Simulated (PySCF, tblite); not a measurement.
# C₃H₃F₆P: changes of charge, part 3 of 3

tblite 0.8.0 and PySCF 2.14.0. Atoms count from 0.

## 13. Single point (C₃H₃F₆P+ (doublet), C[P+](C(F)(F)F)C(F)(F)F): wB97X-D3(BJ)/ma-def2-SVP

Geometry: PBE0-D3(BJ)/def2-SVP.

Job settings and geometry (Å):

```
{"job": {"kind": "sp", "xc": "wB97X", "basis": "ma-def2-SVP", "d3": "d3bj", "grid": 2}, "charge": 1, "multiplicity": 2}
C     -1.085915    -1.387648    -0.027499
P     -0.174116     0.026966    -0.621045
C     -0.670769     1.634640     0.298640
F     -0.411025     1.440621     1.574640
F      0.029983     2.632121    -0.171238
F     -1.954677     1.822142     0.116529
C      1.713506    -0.236890    -0.429537
F      1.944120    -0.364621     0.861079
F      2.030679    -1.340201    -1.063139
F      2.350569     0.793284    -0.915562
H     -0.854494    -1.510788     1.048461
H     -0.769867    -2.286123    -0.581183
H     -2.165941    -1.217388    -0.160458
```

The program printed:

```text
final grid: 131296 points
cycle   1  E = -1055.6496591844  dE = -3.515e-02  |g| = 1.430e-01  |ddm| = 8.115e-01
cycle   2  E = -1055.6551938216  dE = -5.535e-03  |g| = 1.107e-01  |ddm| = 4.345e-01
cycle   3  E = -1055.6597335194  dE = -4.540e-03  |g| = 1.974e-02  |ddm| = 1.349e-01
cycle   4  E = -1055.6598818885  dE = -1.484e-04  |g| = 3.650e-03  |ddm| = 2.039e-02
cycle   5  E = -1055.6599025897  dE = -2.070e-05  |g| = 1.545e-03  |ddm| = 1.335e-02
cycle   6  E = -1055.6599060779  dE = -3.488e-06  |g| = 4.971e-04  |ddm| = 4.395e-03
cycle   7  E = -1055.6599066984  dE = -6.204e-07  |g| = 3.026e-04  |ddm| = 1.940e-03
cycle   8  E = -1055.6599068024  dE = -1.040e-07  |g| = 1.162e-04  |ddm| = 7.161e-04
cycle   9  E = -1055.6599068295  dE = -2.714e-08  |g| = 3.929e-05  |ddm| = 4.473e-04
cycle  10  E = -1055.6599068342  dE = -4.705e-09  |g| = 2.032e-05  |ddm| = 1.737e-04
converged SCF energy = -1055.6599068342
```

It took 39 s on 1 thread of Intel Xeon Platinum 8259CL at 2.50GHz, shared host; peak memory 1.2 GiB.

## 14. Changes of charge: wB97X-D3(BJ)/ma-def2-SVP

This step combines the energies above: geometries from PBE0-D3(BJ)/def2-SVP, zero-point and thermal terms from PBE0-D3(BJ)/def2-SVP.

Job settings and geometry (Å):

```
{"job": {"kind": "rx", "dirs": [1], "geom": {"xc": "PBE0", "basis": "def2-SVP", "d3": "d3bj", "grid": 1}, "hess": 1, "level": {"xc": "wB97X", "basis": "ma-def2-SVP", "d3": "d3bj"}}, "charge": 0, "multiplicity": 1}
C     -0.866727    -1.394977    -0.081571
P     -0.213453     0.081502    -0.961495
C     -0.780894     1.406637     0.264873
F     -0.596223     1.102321     1.549180
F     -0.154834     2.555356     0.025066
F     -2.092356     1.595902     0.088871
C      1.583324    -0.029990    -0.377090
F      1.733227    -0.231093     0.931895
F      2.156410    -1.061677    -1.004739
F      2.248791     1.076146    -0.696214
H     -0.570885    -1.415779     0.976074
H     -0.491516    -2.293560    -0.592190
H     -1.963415    -1.388795    -0.160834
```

Output (the driver's rows laid out field by field):

```text
ionisation and electron attachment, wB97X-D3(BJ)/ma-def2-SVP // PBE0-D3(BJ)/def2-SVP

row 1
  change                  oxidation
  charge                  1
  multiplicity            2
  vertical_ev             10.8466
  vertical_s2             0.752
  formula                 C3H3F6P
  smiles                  C[P+](C(F)(F)F)C(F)(F)F
  kept                    yes
  pieces                  1
  point_group             C1
  adiabatic_electronic_ev 10.0678
  adiabatic_ev            10.0449
  free_energy_ev          9.996
  s2                      0.752
  bonds_moved             0 1 1.839 1.785; 2 5 1.337 1.31; 6 8 1.337 1.311; 1 2 1.893 1.918
  spin_on                 1 P 0.85
  charge_moved            1 P 0.417
  vertical_back_ev        9.0417
  relaxation_parent_ev    1.0261
  relaxation_ion_ev       0.7787
  reorganisation_ev       1.8048
```

Wall time 50 min (1 thread of Intel Xeon Platinum 8259CL at 2.50GHz, shared host); peak memory 1.2 GiB.

Energy taken up on oxidation, or given off on reduction (eV; adiabatic with zero-point energy):

```
                    change                  product  vertical  adiabatic  free energy  reorganisation  ⟨S²⟩
oxidation (multiplicity 2)  C[P+](C(F)(F)F)C(F)(F)F     10.85      10.04        10.00            1.80  0.75
```

On oxidation to multiplicity 2 charge changes most on P1 (+0.42 e); the spin sits on P1 (0.85); the bond C0–P1 goes from 1.839 to 1.785 Å.

## 15. Single point (C3H3F6P): TPSS/def2-TZVP

Geometry: PBE0-D3(BJ)/def2-SVP.

The job, as its differences from that of step 14:

```diff
@@ -1,2 +1,2 @@
-{"job": {"kind": "rx", "dirs": [1], "geom": {"xc": "PBE0", "basis": "def2-SVP", "d3": "d3bj", "grid": 1}, "hess": 1, "level": {"xc": "wB97X", "basis": "ma-def2-SVP", "d3": "d3bj"}}, "charge": 0, "multiplicity": 1}
+{"job": {"kind": "sp", "xc": "TPSS", "basis": "def2-TZVP", "grid": 3, "scf": {"damp": 0.5}}, "charge": 0, "multiplicity": 1}
 C     -0.866727    -1.394977    -0.081571
```

The program printed:

```text
damping 0.50 in the first 6 cycles
final grid: 176536 points
cycle   1  E = -1056.6919119764  dE =  1.538e+00  |g| = 1.283e+00  |ddm| = 3.088e+00
cycle   2  E = -1056.8985386921  dE = -2.066e-01  |g| = 5.311e-01  |ddm| = 7.379e-01
cycle   3  E = -1056.9334792968  dE = -3.494e-02  |g| = 2.449e-01  |ddm| = 3.556e-01
cycle   4  E = -1056.9410583180  dE = -7.579e-03  |g| = 1.126e-01  |ddm| = 1.598e-01
cycle   5  E = -1056.9426289906  dE = -1.571e-03  |g| = 5.286e-02  |ddm| = 7.743e-02
cycle   6  E = -1056.9413819512  dE =  1.247e-03  |g| = 1.022e-01  |ddm| = 7.211e-02
cycle   7  E = -1056.9366395457  dE =  4.742e-03  |g| = 1.986e-01  |ddm| = 1.426e-01
cycle   8  E = -1056.9430725360  dE = -6.433e-03  |g| = 6.909e-03  |ddm| = 9.537e-02
cycle   9  E = -1056.9430795415  dE = -7.006e-06  |g| = 4.200e-04  |ddm| = 3.499e-03
cycle  10  E = -1056.9430795683  dE = -2.678e-08  |g| = 1.076e-04  |ddm| = 3.303e-04
cycle  11  E = -1056.9430795705  dE = -2.221e-09  |g| = 3.404e-05  |ddm| = 1.114e-04
converged SCF energy = -1056.9430795705
```

Run time: 2 min. Hardware: 1 thread of Intel Xeon Platinum 8259CL at 2.50GHz, shared host; peak memory 0.8 GiB.

## 16. Single point (C3H3F6P+ (doublet)): TPSS/def2-TZVP

Geometry: PBE0-D3(BJ)/def2-SVP, that of another charge or spin state.

The job, as its differences from that of step 15:

```diff
@@ -1,2 +1,2 @@
-{"job": {"kind": "sp", "xc": "TPSS", "basis": "def2-TZVP", "grid": 3, "scf": {"damp": 0.5}}, "charge": 0, "multiplicity": 1}
+{"job": {"kind": "sp", "xc": "TPSS", "basis": "def2-TZVP", "grid": 3, "scf": {"damp": 0.5}}, "charge": 1, "multiplicity": 2}
 C     -0.866727    -1.394977    -0.081571
```

The program printed:

```text
damping 0.50 in the first 6 cycles
final grid: 176536 points
cycle   1  E = -1056.2408127842  dE =  1.989e+00  |g| = 9.823e-01  |ddm| = 2.202e+00
cycle   2  E = -1056.4866101303  dE = -2.458e-01  |g| = 4.986e-01  |ddm| = 7.236e-01
cycle   3  E = -1056.5431331002  dE = -5.652e-02  |g| = 2.860e-01  |ddm| = 3.878e-01
cycle   4  E = -1056.5618190522  dE = -1.869e-02  |g| = 1.626e-01  |ddm| = 2.316e-01
cycle   5  E = -1056.5675401234  dE = -5.721e-03  |g| = 1.004e-01  |ddm| = 1.399e-01
cycle   6  E = -1056.5518688169  dE =  1.567e-02  |g| = 2.343e-01  |ddm| = 1.818e-01
cycle   7  E = -1056.4881731325  dE =  6.370e-02  |g| = 4.964e-01  |ddm| = 3.923e-01
cycle   8  E = -1056.5708303271  dE = -8.266e-02  |g| = 2.143e-02  |ddm| = 2.558e-01
cycle   9  E = -1056.5709392820  dE = -1.090e-04  |g| = 1.367e-02  |ddm| = 1.753e-02
cycle  10  E = -1056.5709963025  dE = -5.702e-05  |g| = 2.264e-03  |ddm| = 7.643e-03
cycle  11  E = -1056.5709985523  dE = -2.250e-06  |g| = 8.660e-04  |ddm| = 2.772e-03
cycle  12  E = -1056.5709989123  dE = -3.600e-07  |g| = 2.841e-04  |ddm| = 8.765e-04
cycle  13  E = -1056.5709989414  dE = -2.907e-08  |g| = 1.677e-04  |ddm| = 3.342e-04
cycle  14  E = -1056.5709989510  dE = -9.617e-09  |g| = 7.945e-05  |ddm| = 1.204e-04
converged SCF energy = -1056.5709989510
```

Wall time 3.4 min (1 thread of Intel Xeon Platinum 8259CL at 2.50GHz, shared host); peak memory 0.83 GiB.

## 17. Single point (C3H3F6P): TPSS/def2-TZVP

Geometry: PBE0-D3(BJ)/def2-SVP, that of another charge or spin state.

Job settings and geometry (Å):

```
{"job": {"kind": "sp", "xc": "TPSS", "basis": "def2-TZVP", "grid": 3, "scf": {"damp": 0.5}}, "charge": 0, "multiplicity": 1}
C     -1.085915    -1.387648    -0.027499
P     -0.174116     0.026966    -0.621045
C     -0.670769     1.634640     0.298640
F     -0.411025     1.440621     1.574640
F      0.029983     2.632121    -0.171238
F     -1.954677     1.822142     0.116529
C      1.713506    -0.236890    -0.429537
F      1.944120    -0.364621     0.861079
F      2.030679    -1.340201    -1.063139
F      2.350569     0.793284    -0.915562
H     -0.854494    -1.510788     1.048461
H     -0.769867    -2.286123    -0.581183
H     -2.165941    -1.217388    -0.160458
```

The program printed:

```text
damping 0.50 in the first 6 cycles
final grid: 176536 points
cycle   1  E = -1056.6620664420  dE =  1.728e+00  |g| = 1.257e+00  |ddm| = 3.144e+00
cycle   2  E = -1056.8667450498  dE = -2.047e-01  |g| = 4.842e-01  |ddm| = 7.197e-01
cycle   3  E = -1056.8971263910  dE = -3.038e-02  |g| = 2.111e-01  |ddm| = 3.438e-01
cycle   4  E = -1056.9029697267  dE = -5.843e-03  |g| = 9.182e-02  |ddm| = 1.461e-01
cycle   5  E = -1056.9040692718  dE = -1.100e-03  |g| = 4.156e-02  |ddm| = 6.973e-02
cycle   6  E = -1056.9033177583  dE =  7.515e-04  |g| = 7.826e-02  |ddm| = 6.312e-02
cycle   7  E = -1056.9004789257  dE =  2.839e-03  |g| = 1.509e-01  |ddm| = 1.245e-01
cycle   8  E = -1056.9043497607  dE = -3.871e-03  |g| = 6.656e-03  |ddm| = 8.362e-02
cycle   9  E = -1056.9043562017  dE = -6.441e-06  |g| = 2.045e-04  |ddm| = 3.284e-03
cycle  10  E = -1056.9043562080  dE = -6.261e-09  |g| = 6.354e-05  |ddm| = 1.792e-04
converged SCF energy = -1056.9043562080
```

It took 95 s on 1 thread of Intel Xeon Platinum 8259CL at 2.50GHz, shared host; peak memory 0.83 GiB.

## 18. Single point (C₃H₃F₆P+ (doublet), C[P+](C(F)(F)F)C(F)(F)F): TPSS/def2-TZVP

Geometry: PBE0-D3(BJ)/def2-SVP.

The job, as its differences from that of step 17:

```diff
@@ -1,2 +1,2 @@
-{"job": {"kind": "sp", "xc": "TPSS", "basis": "def2-TZVP", "grid": 3, "scf": {"damp": 0.5}}, "charge": 0, "multiplicity": 1}
+{"job": {"kind": "sp", "xc": "TPSS", "basis": "def2-TZVP", "grid": 3, "scf": {"damp": 0.5}}, "charge": 1, "multiplicity": 2}
 C     -1.085915    -1.387648    -0.027499
```

The program printed:

```text
damping 0.50 in the first 6 cycles
final grid: 176536 points
cycle   1  E = -1056.3016227670  dE =  2.089e+00  |g| = 9.452e-01  |ddm| = 2.225e+00
cycle   2  E = -1056.5363392411  dE = -2.347e-01  |g| = 4.220e-01  |ddm| = 6.369e-01
cycle   3  E = -1056.5803504045  dE = -4.401e-02  |g| = 2.123e-01  |ddm| = 2.895e-01
cycle   4  E = -1056.5914253286  dE = -1.107e-02  |g| = 1.019e-01  |ddm| = 1.475e-01
cycle   5  E = -1056.5939981038  dE = -2.573e-03  |g| = 5.250e-02  |ddm| = 7.195e-02
cycle   6  E = -1056.5914348850  dE =  2.563e-03  |g| = 1.042e-01  |ddm| = 7.446e-02
cycle   7  E = -1056.5812615182  dE =  1.017e-02  |g| = 2.079e-01  |ddm| = 1.454e-01
cycle   8  E = -1056.5948743164  dE = -1.361e-02  |g| = 7.777e-03  |ddm| = 9.623e-02
cycle   9  E = -1056.5948920338  dE = -1.772e-05  |g| = 1.221e-03  |ddm| = 4.039e-03
cycle  10  E = -1056.5948925372  dE = -5.034e-07  |g| = 3.735e-04  |ddm| = 1.080e-03
cycle  11  E = -1056.5948925968  dE = -5.961e-08  |g| = 2.186e-04  |ddm| = 4.496e-04
cycle  12  E = -1056.5948926126  dE = -1.585e-08  |g| = 7.170e-05  |ddm| = 1.477e-04
cycle  13  E = -1056.5948926146  dE = -1.975e-09  |g| = 3.059e-05  |ddm| = 7.683e-05
converged SCF energy = -1056.5948926146
```

Run time: 2.8 min. Hardware: 1 thread of Intel Xeon Platinum 8259CL at 2.50GHz, shared host; peak memory 0.83 GiB.

## 19. Changes of charge: TPSS/def2-TZVP

This step combines the energies above: geometries from PBE0-D3(BJ)/def2-SVP, zero-point and thermal terms from PBE0-D3(BJ)/def2-SVP.

Job settings and geometry (Å):

```
{"job": {"kind": "rx", "dirs": [1], "geom": {"xc": "PBE0", "basis": "def2-SVP", "d3": "d3bj", "grid": 1}, "hess": 1, "level": {"xc": "TPSS", "basis": "def2-TZVP", "grid": 3, "scf": {"damp": 0.5}}}, "charge": 0, "multiplicity": 1}
C     -0.866727    -1.394977    -0.081571
P     -0.213453     0.081502    -0.961495
C     -0.780894     1.406637     0.264873
F     -0.596223     1.102321     1.549180
F     -0.154834     2.555356     0.025066
F     -2.092356     1.595902     0.088871
C      1.583324    -0.029990    -0.377090
F      1.733227    -0.231093     0.931895
F      2.156410    -1.061677    -1.004739
F      2.248791     1.076146    -0.696214
H     -0.570885    -1.415779     0.976074
H     -0.491516    -2.293560    -0.592190
H     -1.963415    -1.388795    -0.160834
```

Output (the driver's rows laid out field by field):

```text
ionisation and electron attachment, TPSS/def2-TZVP // PBE0-D3(BJ)/def2-SVP

row 1
  change                  oxidation
  charge                  1
  multiplicity            2
  vertical_ev             10.1248
  vertical_s2             0.753
  formula                 C3H3F6P
  smiles                  C[P+](C(F)(F)F)C(F)(F)F
  kept                    yes
  pieces                  1
  point_group             C1
  adiabatic_electronic_ev 9.4746
  adiabatic_ev            9.4518
  free_energy_ev          9.4028
  s2                      0.754
  bonds_moved             0 1 1.839 1.785; 2 5 1.337 1.31; 6 8 1.337 1.311; 1 2 1.893 1.918
  spin_on                 1 P 0.836
  charge_moved            1 P 0.4
  vertical_back_ev        8.4209
  relaxation_parent_ev    1.0537
  relaxation_ion_ev       0.6502
  reorganisation_ev       1.7039
```

It took 9.8 min on 1 thread of Intel Xeon Platinum 8259CL at 2.50GHz, shared host; peak memory 0.83 GiB.

Energy taken up on oxidation, or given off on reduction (eV; adiabatic with zero-point energy):

```
                    change                  product  vertical  adiabatic  free energy  reorganisation  ⟨S²⟩
oxidation (multiplicity 2)  C[P+](C(F)(F)F)C(F)(F)F     10.12       9.45         9.40            1.70  0.75
```

On oxidation to multiplicity 2 charge changes most on P1 (+0.40 e); the spin sits on P1 (0.84); the bond C0–P1 goes from 1.839 to 1.785 Å.

## 20. Results

The summary covers parts 1 to 3.

```
                                    quantity                                  value
   strongest single infrared mode (GFN2-xTB)                  1079 cm⁻¹, 431 km/mol
                zero-point energy (GFN2-xTB)                          39.9 kcal/mol
        rotational constants (main isotopes)                   1.75, 0.91, 0.79 GHz
ionisation energy (wB97X-D3(BJ)/ma-def2-SVP)  vertical 10.85 eV, adiabatic 10.04 eV
          ionisation energy (TPSS/def2-TZVP)   vertical 10.12 eV, adiabatic 9.45 eV
```

**Reading.** No mode is imaginary among the 33: a minimum at this level. The strongest single mode, at 1079 cm⁻¹, moves mainly C6 and C2. Unscaled tight-binding wavenumbers are off by several per cent, some by more. Its intensities can rank the bands wrongly. The optimisation took 7 steps and gained 0.023 eV; among the close pairs (by a distance rule), C0–H12 changed most, from 1.090 to 1.100 Å (PBE0/def2-SVP). At wB97X-D3(BJ)/ma-def2-SVP, relaxation with the zero-point term after oxidation moves the energy taken up from 10.85 eV (vertical) to 10.04 eV (adiabatic, with zero-point energy).
